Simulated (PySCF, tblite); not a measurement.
# C₃H₂F₆O: deprotonation, part 2 of 2

tblite 0.8.0 and PySCF 2.14.0. Atoms count from 0. The steps go on from the part before.

## Step 12: Single point (C3H2F6O): wB97X-D3(BJ)/ma-def2-SVP in dimethylsulfoxide

Geometry: PBE0-D3(BJ)/ma-def2-SVP.

Job settings and geometry (Å):

```
{"job": {"kind": "sp", "xc": "wB97X", "basis": "ma-def2-SVP", "d3": "d3bj", "grid": 2, "solvent": "dimethylsulfoxide"}, "charge": 0, "multiplicity": 1}
O     -0.312109     1.508986     0.512288
C     -0.105320     0.371159    -0.246234
C      1.393090     0.051851    -0.179927
F      2.078881     1.037682    -0.754423
F      1.826780    -0.083125     1.065846
F      1.659015    -1.074838    -0.843298
C     -1.009143    -0.781718     0.221588
F     -0.989634    -1.798903    -0.633449
F     -2.269701    -0.315030     0.269599
F     -0.700590    -1.233650     1.428181
H     -1.229076     1.792530     0.428033
H     -0.335073     0.515476    -1.319501
```

Output:

```text
final grid: 125200 points
cycle   1  E = -789.3621911127  dE = -1.279e-03  |g| = 2.125e-02  |ddm| = 2.835e-01
cycle   2  E = -789.3622803241  dE = -8.921e-05  |g| = 1.693e-02  |ddm| = 6.775e-02
cycle   3  E = -789.3623297391  dE = -4.942e-05  |g| = 3.614e-03  |ddm| = 1.832e-02
cycle   4  E = -789.3623346428  dE = -4.904e-06  |g| = 8.368e-04  |ddm| = 1.197e-02
cycle   5  E = -789.3623349838  dE = -3.410e-07  |g| = 2.429e-04  |ddm| = 3.927e-03
cycle   6  E = -789.3623349972  dE = -1.338e-08  |g| = 7.698e-05  |ddm| = 4.770e-04
cycle   7  E = -789.3623349989  dE = -1.736e-09  |g| = 3.164e-05  |ddm| = 2.555e-04
converged SCF energy = -789.3623349989
```

Run time: 20 s. Hardware: 1 thread of Arm Neoverse N1, shared host; peak memory 1.1 GiB.

## Step 13: Single point (C₃HF₆O−, [O-]C(C(F)(F)F)C(F)(F)F): wB97X-D3(BJ)/ma-def2-SVP in dimethylsulfoxide

Geometry: PBE0-D3(BJ)/ma-def2-SVP.

Job settings and geometry (Å):

```
{"job": {"kind": "sp", "xc": "wB97X", "basis": "ma-def2-SVP", "d3": "d3bj", "grid": 2, "solvent": "dimethylsulfoxide"}, "charge": -1, "multiplicity": 1}
O     -0.309137     1.572214     0.418022
C     -0.103539     0.464914    -0.232334
C      1.387072     0.007411    -0.196022
F      2.168557     0.968630    -0.717023
F      1.848694    -0.234690     1.040700
F      1.657168    -1.109618    -0.920475
C     -1.023762    -0.699042     0.246690
F     -0.881097    -1.858336    -0.447144
F     -2.312924    -0.349318     0.096862
F     -0.860914    -1.018623     1.539605
H     -0.311119     0.468075    -1.355976
```

Output:

```text
final grid: 119832 points
cycle   1  E = -788.8846276402  dE = -2.585e-03  |g| = 4.030e-02  |ddm| = 8.738e-01
cycle   2  E = -788.8848139328  dE = -1.863e-04  |g| = 4.226e-02  |ddm| = 1.959e-01
cycle   3  E = -788.8851460254  dE = -3.321e-04  |g| = 5.490e-03  |ddm| = 6.244e-02
cycle   4  E = -788.8851719029  dE = -2.588e-05  |g| = 2.154e-03  |ddm| = 5.720e-02
cycle   5  E = -788.8851739915  dE = -2.089e-06  |g| = 8.677e-04  |ddm| = 1.131e-02
cycle   6  E = -788.8851742468  dE = -2.553e-07  |g| = 2.265e-04  |ddm| = 2.739e-03
cycle   7  E = -788.8851742793  dE = -3.247e-08  |g| = 8.400e-05  |ddm| = 1.518e-03
cycle   8  E = -788.8851742834  dE = -4.106e-09  |g| = 2.008e-05  |ddm| = 4.642e-04
converged SCF energy = -788.8851742834
```

Wall time 20 s (1 thread of Arm Neoverse N1, shared host); peak memory 1.1 GiB.

## Step 14: Optimising the geometry with GFN2-xTB

This step treats C3HF6O−, `O[C-](C(F)(F)F)C(F)(F)F`.

Job settings and geometry (Å):

```
{"job": {"kind": "relax", "xc": "GFN2-xTB", "basis": "xTB"}, "charge": -1, "multiplicity": 1}
O     -0.295900     1.502900     0.507000
C     -0.116000     0.379800    -0.269200
C      1.410500     0.044200    -0.176700
F      2.076400     1.052300    -0.775000
F      1.823600    -0.087000     1.077200
F      1.648000    -1.076600    -0.852100
C     -1.008700    -0.775900     0.210600
F     -0.978200    -1.789900    -0.628400
F     -2.260700    -0.321900     0.268400
F     -0.709900    -1.236300     1.433500
H     -1.236000     1.788600     0.421200
```

Output:

```text
step      E/eV     max force
  0   -1077.42256    4.589
  1   -1078.02399    1.046
  2   -1078.07549    0.637
  3   -1078.10516    0.248
  4   -1078.10920    0.176
  5   -1078.11234    0.143
  6   -1078.11484    0.173
  7   -1078.11740    0.176
  8   -1078.12020    0.162
  9   -1078.12295    0.147
 10   -1078.12562    0.170
 11   -1078.12837    0.185
 12   -1078.13097    0.166
 13   -1078.13329    0.126
 14   -1078.13532    0.124
 15   -1078.13689    0.102
 16   -1078.13819    0.108
 17   -1078.13936    0.097
 18   -1078.14025    0.103
 19   -1078.14103    0.102
 20   -1078.14209    0.099
 21   -1078.14391    0.134
 22   -1078.14668    0.180
 23   -1078.14984    0.166
 24   -1078.15200    0.268
 25   -1078.15137    0.432
 26   -1078.15514    0.125
 27   -1078.15657    0.138
 28   -1078.15981    0.267
 29   -1078.16138    0.108
 30   -1078.16300    0.214
 31   -1078.16464    0.106
 32   -1078.16617    0.104
 33   -1078.16763    0.069
 34   -1078.16849    0.281
 35   -1078.16971    0.095
 36   -1078.17061    0.074
 37   -1078.17196    0.126
 38   -1078.17221    0.046
 39   -1078.17263    0.035
 40   -1078.17290    0.033
 41   -1078.17307    0.032
 42   -1078.17330    0.036
 43   -1078.17357    0.050
 44   -1078.17380    0.044
 45   -1078.17403    0.051
 46   -1078.17420    0.039
 47   -1078.17436    0.029
 48   -1078.17447    0.024
 49   -1078.17458    0.021
 50   -1078.17463    0.020
 51   -1078.17466    0.018
 52   -1078.17468    0.023
 53   -1078.17471    0.024
 54   -1078.17473    0.021
 55   -1078.17475    0.016
 56   -1078.17478    0.017
 57   -1078.17481    0.020
 58   -1078.17487    0.030
 59   -1078.17496    0.036
 60   -1078.17505    0.034
 61   -1078.17514    0.023
 62   -1078.17520    0.017
 63   -1078.17523    0.016
 64   -1078.17525    0.012
 65   -1078.17527    0.020
 66   -1078.17529    0.024
 67   -1078.17532    0.022
 68   -1078.17533    0.016
 69   -1078.17535    0.015
 70   -1078.17538    0.017
 71   -1078.17541    0.019
 72   -1078.17546    0.019
 73   -1078.17550    0.015
 74   -1078.17552    0.009
```

Step by step: (not every step is listed)

```csv
step,energy from step 0 (eV),largest force (eV/Å)
0,0.0000,4.5892
1,-0.6014,1.0462
2,-0.6529,0.6367
3,-0.6826,0.2478
4,-0.6866,0.1764
5,-0.6898,0.1426
6,-0.6923,0.1731
7,-0.6948,0.1756
8,-0.6976,0.1625
14,-0.7128,0.1239
20,-0.7195,0.0987
26,-0.7326,0.1254
32,-0.7436,0.1038
38,-0.7496,0.0458
44,-0.7512,0.0437
50,-0.7521,0.0199
56,-0.7522,0.0170
62,-0.7526,0.0171
68,-0.7528,0.0164
69,-0.7528,0.0152
70,-0.7528,0.0173
71,-0.7529,0.0187
72,-0.7529,0.0195
73,-0.7529,0.0146
74,-0.7530,0.0086
```

Distances of close pairs at the start and the end, largest changes first:

```csv
bond,before (Å),after (Å),change (Å)
C1–C2,1.566,1.461,-0.104
O0–C1,1.377,1.459,+0.082
C2–F4,1.327,1.406,+0.079
C1–C6,1.537,1.461,-0.076
C6–F9,1.340,1.407,+0.066
C6–F7,1.316,1.358,+0.042
C2–F5,1.330,1.357,+0.027
C6–F8,1.333,1.357,+0.024
```

The final coordinates are the input of the step that follows.

## Step 15: Harmonic vibrations with GFN2-xTB

Job settings and geometry (Å):

```
{"job": {"kind": "ir", "xc": "GFN2-xTB", "basis": "xTB"}, "charge": -1, "multiplicity": 1}
O     -0.468799     1.506974     0.629755
C     -0.170025     0.325527    -0.172290
C      1.269701     0.075176    -0.180948
F      1.963293     1.159532    -0.614286
F      1.957096    -0.260204     0.998968
F      1.627253    -0.931221    -1.017861
C     -0.985951    -0.803244     0.270208
F     -0.887825    -1.880318    -0.551381
F     -2.305949    -0.489667     0.286309
F     -0.802975    -1.383086     1.538901
H     -0.842777     2.160816     0.028903
```

Output:

```text
mode    cm-1     km/mol
  1      30.8      0.07
  2      64.6      0.05
  3     114.0      1.42
  4     156.7      7.06
  5     186.6     66.55
  6     215.5      3.57
  7     278.6     56.61
  8     325.9      0.08
  9     331.1      0.30
 10     412.0      4.98
 11     452.1      5.05
 12     463.5     30.66
 13     478.5      1.48
 14     556.0      2.58
 15     597.8     20.48
 16     616.1     18.80
 17     698.2    130.46
 18     700.2    114.74
 19     796.8    860.36
 20     937.6    207.10
 21     994.5     28.19
 22    1027.1    629.64
 23    1054.8     38.58
 24    1211.6     29.38
 25    1225.4    430.54
 26    1263.5     64.08
 27    3529.8      3.38
ZPE 111.966  H(298)-E 141.328  G(298)-E 18.955 kJ/mol  S 410.44 J/(mol K)
```

Hardware: 1 thread of Arm Neoverse N1, shared host.

Which atoms move in the most intense modes:

```csv
cm⁻¹,km/mol,atoms
187,66.5,H10 83 %
698,130.5,"C6 40 %, F9 19 %, C2 17 %"
700,114.7,"C2 28 %, F4 25 %, C1 14 %"
797,860.4,"C2 36 %, C6 35 %, C1 11 %"
938,207.1,"C1 26 %, C2 17 %, F3 17 %, F8 16 %"
1027,629.6,"C2 35 %, C6 28 %"
1225,430.5,"C1 50 %, C2 24 %, C6 23 %"
1264,64.1,"H10 74 %, C1 16 %"
```

## Step 16: Relaxing the molecule at PBE0-D3(BJ)/ma-def2-SVP

This step treats C₃HF₆O−, `O[C-](C(F)(F)F)C(F)(F)F`.

The job, as its differences from that of step 15:

```diff
@@ -1,2 +1,2 @@
-{"job": {"kind": "ir", "xc": "GFN2-xTB", "basis": "xTB"}, "charge": -1, "multiplicity": 1}
+{"job": {"xc": "PBE0", "basis": "ma-def2-SVP", "d3": "d3bj", "grid": 1, "kind": "geom"}, "charge": -1, "multiplicity": 1}
 O     -0.468799     1.506974     0.629755
```

Output:

```text
step   0  E = -787.90607219  max force = 0.025820
step   1  E = -787.90876739  max force = 0.008870
step   2  E = -787.90928560  max force = 0.005020
step   3  E = -787.90950870  max force = 0.003237
step   4  E = -787.90964783  max force = 0.001945
step   5  E = -787.90967212  max force = 0.001042
step   6  E = -787.90968290  max force = 0.000487
step   7  E = -787.90968618  max force = 0.000967
step   8  E = -787.90968975  max force = 0.000917
step   9  E = -787.90969264  max force = 0.000708
step  10  E = -787.90969281  max force = 0.000333
optimisation converged
```

Wall time 4.1 min (1 thread of Arm Neoverse N1, shared host); peak memory 0.72 GiB.

Step by step:

```csv
step,energy from step 0 (eV),largest force component (eV/Å)
0,0.0000,1.3277
1,-0.0733,0.4561
2,-0.0874,0.2581
3,-0.0935,0.1665
4,-0.0973,0.1000
5,-0.0980,0.0536
6,-0.0983,0.0250
7,-0.0983,0.0497
8,-0.0984,0.0472
9,-0.0985,0.0364
10,-0.0985,0.0171
```

Close pairs (by a distance rule), those that changed most:

```csv
bond,before (Å),after (Å),change (Å)
O0–C1,1.459,1.419,-0.040
C6–F8,1.357,1.369,+0.012
C2–F3,1.358,1.369,+0.011
C1–C6,1.461,1.451,-0.011
C1–C2,1.461,1.451,-0.010
C6–F7,1.358,1.350,-0.008
C2–F5,1.357,1.351,-0.006
O0–H10,0.964,0.958,-0.005
```

Where it ended (Å):

```xyz
11
charge -1, multiplicity 1
O    -0.2205    1.3577    0.9862
C    -0.1118    0.3422    0.0015
C     1.2725    0.0136   -0.2823
F     1.9908    1.1111   -0.6758
F     2.0561   -0.4720    0.7748
F     1.4368   -0.9203   -1.2450
C    -1.0800   -0.7184    0.2076
F    -1.0474   -1.6892   -0.7306
F    -2.3640   -0.2444    0.2337
F    -1.0200   -1.4340    1.4132
H    -0.5595    2.1321    0.5345
```

```csv
at the end point,value
point group (found at 0.08 Å tolerance),Cs
"rotational constants (GHz, main isotopes)","2.087, 1.009, 0.892"
```

## Step 17: Deprotonation: wB97X-D3(BJ)/ma-def2-SVP

This step combines the energies above: geometries from PBE0-D3(BJ)/ma-def2-SVP, zero-point and thermal terms from PBE0-D3(BJ)/ma-def2-SVP.

Job settings and geometry (Å):

```
{"job": {"kind": "ac", "geom": {"xc": "PBE0", "basis": "ma-def2-SVP", "d3": "d3bj", "grid": 1}, "hess": 1, "level": {"xc": "wB97X", "basis": "ma-def2-SVP", "d3": "d3bj", "solvents": ["dimethylsulfoxide"]}}, "charge": 0, "multiplicity": 1}
O     -0.312109     1.508986     0.512288
C     -0.105320     0.371159    -0.246234
C      1.393090     0.051851    -0.179927
F      2.078881     1.037682    -0.754423
F      1.826780    -0.083125     1.065846
F      1.659015    -1.074838    -0.843298
C     -1.009143    -0.781718     0.221588
F     -0.989634    -1.798903    -0.633449
F     -2.269701    -0.315030     0.269599
F     -0.700590    -1.233650     1.428181
H     -1.229076     1.792530     0.428033
H     -0.335073     0.515476    -1.319501
```

Output (the driver's rows laid out field by field):

```text
deprotonation site by site, wB97X-D3(BJ)/ma-def2-SVP // PBE0-D3(BJ)/ma-def2-SVP

row 1
  formula                 C3HF6O
  charge                  -1
  multiplicity            1
  smiles                  [O-]C(C(F)(F)F)C(F)(F)F
  kept                    yes
  pieces                  1
  point_group             Cs
  atom                    0
  element                 O
  electronic              1463.83
  enthalpy                1430.87
  free_energy             1399.7
  solution                dimethylsulfoxide 1188.66
```

It took 74 min on 1 thread of Arm Neoverse N1, shared host; peak memory 2.9 GiB.

Warnings kept with the result: time limit met before all pieces were done.

Energy needed to remove a proton (kJ/mol, gas phase, 298 K for the thermal columns):

```csv
site,product,electronic,enthalpy,free energy
O0,[O-]C(C(F)(F)F)C(F)(F)F,1463.8,1430.9,1399.7
```

Free energies in a continuum (kJ/mol, same sign; the bare proton is left unsolvated, so these are no solution acidities or basicities): dimethylsulfoxide: O0 1188.7.

## Step 18: Summary of results

What follows sums up all 2 parts.

| quantity | value |
| --- | --- |
| strongest single infrared mode (GFN2-xTB) | 1118 cm⁻¹, 432 km/mol |
| zero-point energy (GFN2-xTB) | 36.0 kcal/mol |
| point group | C1 |
| rotational constants (main isotopes) | 2.12, 1.05, 0.93 GHz |
| ΔH of deprotonation, O0 (wB97X-D3(BJ)/ma-def2-SVP) | 1430.9 kJ/mol |

What this shows: All 30 modes are real, so the xTB geometry is a minimum. The strongest single mode, at 1118 cm⁻¹, is carried by C6, C2, F7. Unscaled tight-binding wavenumbers are off by several per cent, some by more. Its intensities can rank the bands wrongly. Relaxing lowered the energy by 0.029 eV in 6 steps; the close pair that moved most is C1–C2, from 1.541 to 1.533 Å (PBE0/ma-def2-SVP). The time limit came before all pieces were done. The ΔH of deprotonation at O0 is 1430.9 kJ/mol at wB97X-D3(BJ)/ma-def2-SVP; zero-point and thermal terms move it by -32.9 kJ/mol from the electronic value.
